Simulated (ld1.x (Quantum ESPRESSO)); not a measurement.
# Eu: generating and testing a PAW potential

Task: generate the file, and judge it by its errors in other configurations, its logarithmic derivatives, its ghosts and its cutoff.

The numbers are computed with ld1.x (Quantum ESPRESSO) 7.5 (PBEsol, scalar-relativistic, spin-unpolarised reference atom).

## Step 1: Starting point

The settings as typed:

* element: europium (Eu, Z = 63)
* type: PAW
* frozen core: [Kr] 4d10
* valence charge: 17
* reference configuration: 4f6 5s2 5p6 5d1 6s2 6p0
* partial waves: 5s (bound): rcut 1.75, rcutus 2.10 bohr; 6s (bound): rcut 1.75, rcutus 2.10 bohr; 5p (bound): rcut 2.10, rcutus 2.65 bohr; 6p (bound, empty): rcut 2.10, rcutus 2.65 bohr; 5d (bound): rcut 2.45, rcutus 2.85 bohr; 5d channel at 0.15 Ry: rcut 2.45, rcutus 2.85 bohr; 4f (bound): rcut 0.80, rcutus 1.05 bohr; 4f channel at -0.3 Ry: rcut 0.80, rcutus 1.05 bohr
* local potential: all-electron potential smoothed inside 1.85 bohr (lloc = -2)
* core correction: Bessel-smoothed model core inside 0.50 bohr
* augmentation charge: BESSEL, radius 0.60 bohr

The outer shells as boxes (Hund's rule for the drawing; the calculation is spin-unpolarised):

```
[Kr] core
4d [↑↓][↑↓][↑↓][↑↓][↑↓]
4f [↑ ][↑ ][↑ ][↑ ][↑ ][↑ ][  ]
5s [↑↓]
5p [↑↓][↑↓][↑↓]
5d [↑ ][  ][  ][  ][  ]
6s [↑↓]
6p [  ][  ][  ]
```

## Step 2: The generation run

Eu.in

```
 &input
   title='Eu', zed=63., rel=1, dft='PBESOL', iswitch=3,
   config='[Xe] 4f6 5d1 6s2 6p0',
   nld=4, rlderiv=3.10, eminld=-6.0, emaxld=5.0, deld=0.02
 /
 &inputp
   pseudotype=3, lpaw=.true., tm=.true., lloc=-2, rcloc=1.85,
   nlcc=.true., new_core_ps=.true., rcore=0.50,
   which_augfun='BESSEL', rmatch_augfun=0.60,
   file_pseudopw='Eu.UPF', file_wfcaegen='ae.wfc', file_wfcncgen='nc.wfc', file_beta='beta', file_chi='chi', file_wfcusgen='us.wfc'
 /
8
5S  1  0   2.00   0.00  1.75  2.10  0.0
6S  2  0   2.00   0.00  1.75  2.10  0.0
5P  2  1   6.00   0.00  2.10  2.65  0.0
6P  3  1   0.00   0.00  2.10  2.65  0.0
5D  3  2   1.00   0.00  2.45  2.85  0.0
5D  3  2   0.00   0.15  2.45  2.85  0.0
4F  4  3   6.00   0.00  0.80  1.05  0.0
4F  4  3   0.00  -0.30  0.80  1.05  0.0
 &test
   configts(1)='4f6 5s2 5p6 5d1 6s2 6p0'
 /
```

On the command line:

```
$ ld1.x < Eu.in > Eu.out
```

What the program wrote to Eu.out (without the banner and most projector matrices):

```text
     Program LD1 v.7.5
     --------------------------- All-electron run ----------------------------

     Eu
     scalar relativistic calculation

     atomic number is 63.00
     dft =PBESOL   lsd =0 sic =0 latt =0  beta=0.20 tr2=1.0E-14
     Exchange-correlation= PBESOL
                           (   1   4  10   8   0   0   0)
     mesh =1261 r(mesh) = 100.16965 a.u. xmin = -7.00 dx = 0.01250
     1 Ry =  13.60569312 eV, c = 137.03599908

     n l     nl                  e(Ry)          e(Ha)          e(eV)
     1 0     1S 1( 2.00)     -3554.1891     -1777.0945    -48357.2058
     2 0     2S 1( 2.00)      -584.0859      -292.0430     -7946.8936
     2 1     2P 1( 6.00)      -520.4942      -260.2471     -7081.6847
     3 0     3S 1( 2.00)      -128.9622       -64.4811     -1754.6206
     3 1     3P 1( 6.00)      -109.1762       -54.5881     -1485.4180
     4 0     4S 1( 2.00)       -25.9997       -12.9999      -353.7440
     4 1     4P 1( 6.00)       -19.4800        -9.7400      -265.0388
     3 2     3D 1(10.00)       -82.7131       -41.3566     -1125.3692
     5 0     5S 1( 2.00)        -3.5461        -1.7731       -48.2476
     5 1     5P 1( 6.00)        -1.9583        -0.9791       -26.6437
     4 2     4D 1(10.00)       -10.3972        -5.1986      -141.4606
     4 3     4F 1( 6.00)        -0.6174        -0.3087        -8.3995
     5 2     5D 1( 1.00)        -0.1955        -0.0978        -2.6601
     6 0     6S 1( 2.00)        -0.3001        -0.1500        -4.0827
     6 1     6P 1( 0.00)        -0.0968        -0.0484        -1.3167

     final scf error:  6.2E-15 reached in  33 iterations

     Etot =  -21680.359526 Ry,  -10840.179763 Ha, -294976.318511 eV

     Ekin =   23227.312875 Ry,   11613.656438 Ha,  316023.691053 eV
     Encl =  -52826.840537 Ry,  -26413.420269 Ha, -718745.781009 eV
     Eh   =    8394.910383 Ry,    4197.455192 Ha,  114218.574468 eV
     Exc  =    -475.742247 Ry,    -237.871124 Ha,   -6472.803023 eV

     normalization and overlap integrals

     s(1S/1S) =  1.000000  <r> =   0.0223  <r2> =    0.0007  r(max) =   0.0142
     s(2S/2S) =  1.000000  <r> =   0.0951  <r2> =    0.0107  r(max) =   0.0806
     s(2P/2P) =  1.000000  <r> =   0.0839  <r2> =    0.0086  r(max) =   0.0652
     s(3S/3S) =  1.000000  <r> =   0.2497  <r2> =    0.0712  r(max) =   0.2304
     s(3P/3P) =  1.000000  <r> =   0.2481  <r2> =    0.0714  r(max) =   0.2247
     s(4S/4S) =  1.000000  <r> =   0.5654  <r2> =    0.3608  r(max) =   0.5256
     s(4P/4P) =  1.000000  <r> =   0.5984  <r2> =    0.4072  r(max) =   0.5526
     s(3D/3D) =  1.000000  <r> =   0.2260  <r2> =    0.0601  r(max) =   0.1839
     s(5S/5S) =  1.000000  <r> =   1.3587  <r2> =    2.0765  r(max) =   1.2145
     s(5P/5P) =  1.000000  <r> =   1.5891  <r2> =    2.8698  r(max) =   1.3763
     s(4D/4D) =  1.000000  <r> =   0.6515  <r2> =    0.4923  r(max) =   0.5737
     s(4F/4F) =  1.000000  <r> =   0.8939  <r2> =    1.0537  r(max) =   0.5882
     s(5D/5D) =  1.000000  <r> =   2.8441  <r2> =    9.9770  r(max) =   1.9776
     s(6S/6S) =  1.000000  <r> =   4.0242  <r2> =   18.3819  r(max) =   3.4276
     s(6P/6P) =  1.000000  <r> =   5.6151  <r2> =   36.4025  r(max) =   4.5693

     ------------------------ End of All-electron run ------------------------

     --------------------- Generating PAW atomic setup --------------------

      Generating local potential from pseudized AE potential:
      Matching radius rcloc =   1.8500
      Enforcing V''(0)=0 (lloc=-2)

      Local pseudo, rcloc= 1.835 Estimated cut-off energy=     9.40 Ry

      Computing core charge for nlcc:

       r > 0.50 : true rho core
      Core charge pseudized with two Bessel functions
      Integrated core pseudo-charge :  21.03
      Wfc-us  5S rcutus= 2.079  Estimated cut-off energy=    12.62 Ry
      Wfc-us  6S rcutus= 2.079  Estimated cut-off energy=    25.06 Ry
      Wfc-us  5P rcutus= 2.669  Estimated cut-off energy=    12.12 Ry
      Wfc-us  6P rcutus= 2.669  Estimated cut-off energy=    22.60 Ry
      Wfc-us  5D rcutus= 2.877  Estimated cut-off energy=    13.81 Ry
      Wfc-us  5D rcutus= 2.877  Estimated cut-off energy=    15.40 Ry
      Wfc-us  4F rcutus= 1.059  Estimated cut-off energy=   140.20 Ry
      Wfc-us  4F rcutus= 1.059  Estimated cut-off energy=   141.99 Ry

     Required augmentation: BESSEL   radius:    0.600000
     Suggested rho cutoff for augmentation: 425.01 Ry

     Estimated PAW energy = -634.021082 Ryd

     The PAW screened D coefficients
     4.26367     1.70619     0.00000     0.00000     0.00000     0.00000
     0.00000     0.00000
     1.70619     0.60893     0.00000     0.00000     0.00000     0.00000
     0.00000     0.00000
     0.00000     0.00000    -0.34322     0.52819     0.00000     0.00000
     0.00000     0.00000
     0.00000     0.00000     0.52819     0.18883     0.00000     0.00000
     0.00000     0.00000
     0.00000     0.00000     0.00000     0.00000    -0.00780     0.00416
     0.00000     0.00000
     0.00000     0.00000     0.00000     0.00000     0.00416     0.01206
     0.00000     0.00000
     0.00000     0.00000     0.00000     0.00000     0.00000     0.00000
    -9.37911    -5.44268
     0.00000     0.00000     0.00000     0.00000     0.00000     0.00000
    -5.44268    -3.16083

     The PAW descreened D coefficients (US)
    -4.42280    -2.04783     0.00000     0.00000     0.00000     0.00000
     0.00000     0.00000
    -2.04783    -1.00832     0.00000     0.00000     0.00000     0.00000
     0.00000     0.00000
     0.00000     0.00000     3.38603    -2.06014     0.00000     0.00000
     0.00000     0.00000
     0.00000     0.00000    -2.06014    -2.24650     0.00000     0.00000
     0.00000     0.00000
     0.00000     0.00000     0.00000     0.00000     1.44906     1.12904
     0.00000     0.00000
     0.00000     0.00000     0.00000     0.00000     1.12904     0.87401
     0.00000     0.00000
     0.00000     0.00000     0.00000     0.00000     0.00000     0.00000
    -5.16280    -2.91937
     0.00000     0.00000     0.00000     0.00000     0.00000     0.00000
    -2.91937    -1.64958

     ------------------- End of pseudopotential generation -------------------

     [... the all-electron block is printed once more ...]


     Computing logarithmic derivative in   3.08217
     Computing logarithmic derivative in   3.08217
     Computing the partial wave expansion
     R is outside the sphere for l=    0 j= 0.00
     R is outside the sphere for l=    0 j= 0.00
     R is outside the sphere for l=    1 j= 0.00
     R is outside the sphere for l=    1 j= 0.00
     R is outside the sphere for l=    2 j= 0.00
     R is outside the sphere for l=    2 j= 0.00
     R is outside the sphere for l=    3 j= 0.00
     R is outside the sphere for l=    3 j= 0.00

     ---------------------- Testing the pseudopotential ----------------------

     Eu
     scalar relativistic calculation

     atomic number is 63.00   valence charge is 17.00
     dft = SLA  PW   PSX  PSC   lsd =0 sic =0 latt =0  beta=0.20 tr2=1.0E-14
     mesh =1261 r(mesh) = 100.16965 xmin = -7.00 dx = 0.01250

     n l     nl             e AE (Ry)        e PS (Ry)    De AE-PS (Ry)
     4 3     4F   1( 6.00)       -0.61735       -0.61733       -0.00002
     1 0     5S   1( 2.00)       -3.54614       -3.54612       -0.00002
     2 1     5P   1( 6.00)       -1.95827       -1.95826       -0.00002
     3 2     5D   1( 1.00)       -0.19552       -0.19551       -0.00001
     2 0     6S   1( 2.00)       -0.30007       -0.30007       -0.00000
     3 1     6P   1( 0.00)       -0.09677       -0.09677       -0.00000

     eps = 8.7E-15  iter = 11

     Etot =  -21680.359526 Ry,  -10840.179763 Ha, -294976.318511 eV
     Etotps =  -634.021079 Ry,    -317.010540 Ha,   -8626.296241 eV

     Ekin =     364.058895 Ry,     182.029447 Ha,    4953.273601 eV
     Encl =    -694.632243 Ry,    -347.316122 Ha,   -9450.953134 eV
     Ehrt =     172.294551 Ry,      86.147275 Ha,    2344.186786 eV
     Ecxc =    -475.742282 Ry,    -237.871141 Ha,   -6472.803494 eV
     (Ecc =     -64.691553 Ry,     -32.345776 Ha,    -880.173416 eV)

     ---------------------- End of pseudopotential test ----------------------
```

Run time: 2.3 s. Hardware: 1 thread of Neoverse-N1, shared host. (Generation and the later configuration tests together.)

All-electron and pseudo partial waves u(r) = r·R(r), from the program's wave files:

| r (bohr) | 5d AE | 5d PS |
| --- | --- | --- |
| 0.143 | 0.1720 | 0.0009 |
| 0.285 | -0.0430 | 0.0068 |
| 0.428 | -0.2450 | 0.0222 |
| 0.570 | -0.2404 | 0.0499 |
| 0.713 | -0.1113 | 0.0916 |
| 0.855 | 0.0542 | 0.1460 |
| 0.998 | 0.2128 | 0.2116 |
| 1.140 | 0.3445 | 0.2835 |
| 1.283 | 0.4472 | 0.3577 |
| 1.425 | 0.5212 | 0.4282 |
| 1.568 | 0.5718 | 0.4911 |
| 1.710 | 0.6026 | 0.5418 |
| 1.853 | 0.6184 | 0.5787 |
| 1.995 | 0.6226 | 0.6006 |
| 2.138 | 0.6183 | 0.6088 |
| 2.280 | 0.6078 | 0.6054 |
| 2.423 | 0.5930 | 0.5934 |
| 2.565 | 0.5755 | 0.5762 |
| 2.708 | 0.5561 | 0.5563 |
| 2.850 | 0.5357 | 0.5358 |
| 2.992 | 0.5149 | 0.5149 |
| 3.135 | 0.4937 | 0.4937 |
| 3.278 | 0.4725 | 0.4725 |
| 3.420 | 0.4517 | 0.4517 |
| 3.563 | 0.4311 | 0.4311 |
| 3.705 | 0.4110 | 0.4110 |

## Step 3: Testing the new file in other configurations

Eu.test.in

```
 &input
   title='Eu', zed=63., rel=1, dft='PBESOL', iswitch=2,
   config='[Xe] 4f6 5d1 6s2 6p0'
 /
 &test
   file_pseudo='Eu.UPF', nconf=8,
   configts(1)='4f6 5s2 5p6 5d1 6s2 6p0',
   configts(2)='4f7 5s2 5p6 5d0 6s2 6p0',
   configts(3)='4f7 5s2 5p6 5d0 6s1 6p0',
   configts(4)='4f7 5s2 5p6 5d0 6s0 6p0',
   configts(5)='4f7 5s2 5p6 5d0 6s1 6p1',
   configts(6)='4f5 5s2 5p6 5d0 6s0 6p0',
   configts(7)='4f6 5s2 5p6 5d0 6s0 6p0',
   configts(8)='4f7 5s2 5p6 5d0.5 6s1.5 6p0'
 /
```

On the command line:

```
$ ld1.x < Eu.test.in > Eu.test.out
```

Eu.test.out, the pseudopotential blocks:

```text
     ---------------------- Testing the pseudopotential ----------------------

     Eu
     scalar relativistic calculation

     atomic number is 63.00   valence charge is 17.00
     dft =SLA  PW   PSX  PSC   lsd =0 sic =0 latt =0  beta=0.20 tr2=1.0E-14
     mesh =1261 r(mesh) = 100.16965 xmin = -7.00 dx = 0.01250

     n l     nl             e AE (Ry)        e PS (Ry)    De AE-PS (Ry)
     4 3     4F   1( 6.00)       -0.61735       -0.61733       -0.00002
     1 0     5S   1( 2.00)       -3.54614       -3.54612       -0.00002
     2 1     5P   1( 6.00)       -1.95827       -1.95826       -0.00002
     3 2     5D   1( 1.00)       -0.19552       -0.19551       -0.00001
     2 0     6S   1( 2.00)       -0.30007       -0.30007       -0.00000
     3 1     6P   1( 0.00)       -0.09677       -0.09677       -0.00000

     eps = 9.6E-15  iter = 10

     Etot =  -21680.359526 Ry,  -10840.179763 Ha, -294976.318511 eV
     Etotps =  -634.021079 Ry,    -317.010539 Ha,   -8626.296231 eV

     Ekin =     364.058897 Ry,     182.029448 Ha,    4953.273626 eV
     Encl =    -694.632244 Ry,    -347.316122 Ha,   -9450.953145 eV
     Ehrt =     172.294551 Ry,      86.147275 Ha,    2344.186783 eV
     Ecxc =    -475.742282 Ry,    -237.871141 Ha,   -6472.803495 eV
     (Ecc =     -64.691553 Ry,     -32.345776 Ha,    -880.173416 eV)

     ---------------------- End of pseudopotential test ----------------------
```

7 tests gave no usable energy difference (4f7 5s2 5p6 5d0 6s2 6p0; 4f7 5s2 5p6 5d0 6s1 6p0; 4f7 5s2 5p6 5d0 6s0 6p0; 4f7 5s2 5p6 5d0 6s1 6p1; others); the test run stopped with "negative rho".

## Step 4: Does it scatter like the atom?

Taken from the files of the generation run. The phase is arctan(r·u′/u) with u = r·R, unwrapped, with energies in Ry. A pole is an energy at which the radial function vanishes at the test radius. The pseudo phase is shifted by a multiple of π to meet the all-electron one at the reference energy. Levels narrower than the energy grid can be missing from the poles. Left out: p, where the overlap operator is not positive , so their phases aren't trusted. The last column is the largest difference on the grid between −1 and +1 Ry.

```tsv
channel	radius (bohr)	reference (Ry)	poles AE	poles PS	window around the reference with phases within 0.05 rad (Ry)	largest difference near zero (rad)
s	3.08	-0.30	-3.51, 2.02	-3.51, 1.71	below 2.0	0.015
d	3.08	-0.20	0.42	0.42, 4.75	below 2.1	0.000
f	3.08	-0.62	-0.60, 3.02	-0.60, 3.03	below 5.0	0.000
```

Phases (rad) along the scan:

| E (Ry) | s AE | s PS | d AE | d PS |
| --- | --- | --- | --- | --- |
| -6.00 | 1.426 | 1.426 | 1.436 | 1.436 |
| -5.48 | 1.417 | 1.417 | 1.430 | 1.429 |
| -4.96 | 1.406 | 1.406 | 1.422 | 1.422 |
| -4.44 | 1.390 | 1.390 | 1.413 | 1.413 |
| -3.92 | 1.357 | 1.356 | 1.402 | 1.402 |
| -3.40 | -1.699 | -1.700 | 1.389 | 1.388 |
| -2.88 | -1.771 | -1.772 | 1.371 | 1.371 |
| -2.36 | -1.809 | -1.810 | 1.346 | 1.346 |
| -1.84 | -1.858 | -1.859 | 1.309 | 1.309 |
| -1.32 | -1.940 | -1.941 | 1.241 | 1.241 |
| -0.80 | -2.115 | -2.116 | 1.062 | 1.062 |
| -0.28 | -2.700 | -2.700 | -0.302 | -0.302 |
| 0.24 | -4.002 | -4.011 | -1.483 | -1.483 |
| 0.76 | -4.455 | -4.470 | -1.673 | -1.673 |
| 1.28 | -4.607 | -4.630 | -1.799 | -1.800 |
| 1.80 | -4.687 | -4.727 | -1.987 | -1.998 |
| 2.32 | -4.742 | -4.829 | -2.574 | -2.685 |
| 2.84 | -4.790 | -5.088 | -3.965 | -4.099 |
| 3.36 | -4.841 | -7.241 | -4.412 | -4.474 |
| 3.88 | -4.910 | -7.694 | -4.558 | -4.604 |
| 4.40 | -5.033 | -7.789 | -4.632 | -4.676 |
| 4.92 | -5.368 | -7.837 | -4.680 | -4.729 |

## Step 5: Cutoff and ghost test in a Bessel basis

A separate test, outside the generator: the pseudo-atom's Hamiltonian at the reference potential is diagonalised in spherical Bessel functions j_l(qr) that vanish at 20 bohr, with q² up to the cutoff.

No cutoffs are read. The overlap operator is not positive in p (lowest eigenvalue -0.059), so the test is not defined there. The ghost test is not conclusive.

## Step 6: What came out

```
                                                quantity                        value
                                                 cutoffs               not determined
                                            bound ghosts               not determined
                                     configuration tests  no usable energy difference
largest phase difference near zero energy, channels read                    0.015 rad
         lowest eigenvalue of the overlap (Bessel basis)                   -0.059 (p)
```

In words: The overlap operator is not positive definite in p, so a plane-wave run would break down once the basis is large enough. The test run broke off, so later configurations gave nothing; no test gave an energy difference. No cutoffs are read. Ghosts could not be judged. Near zero energy the phases of the channels with partial waves that could be evaluated agree within 0.015 rad. All of this concerns the isolated atom, not yet a solid.
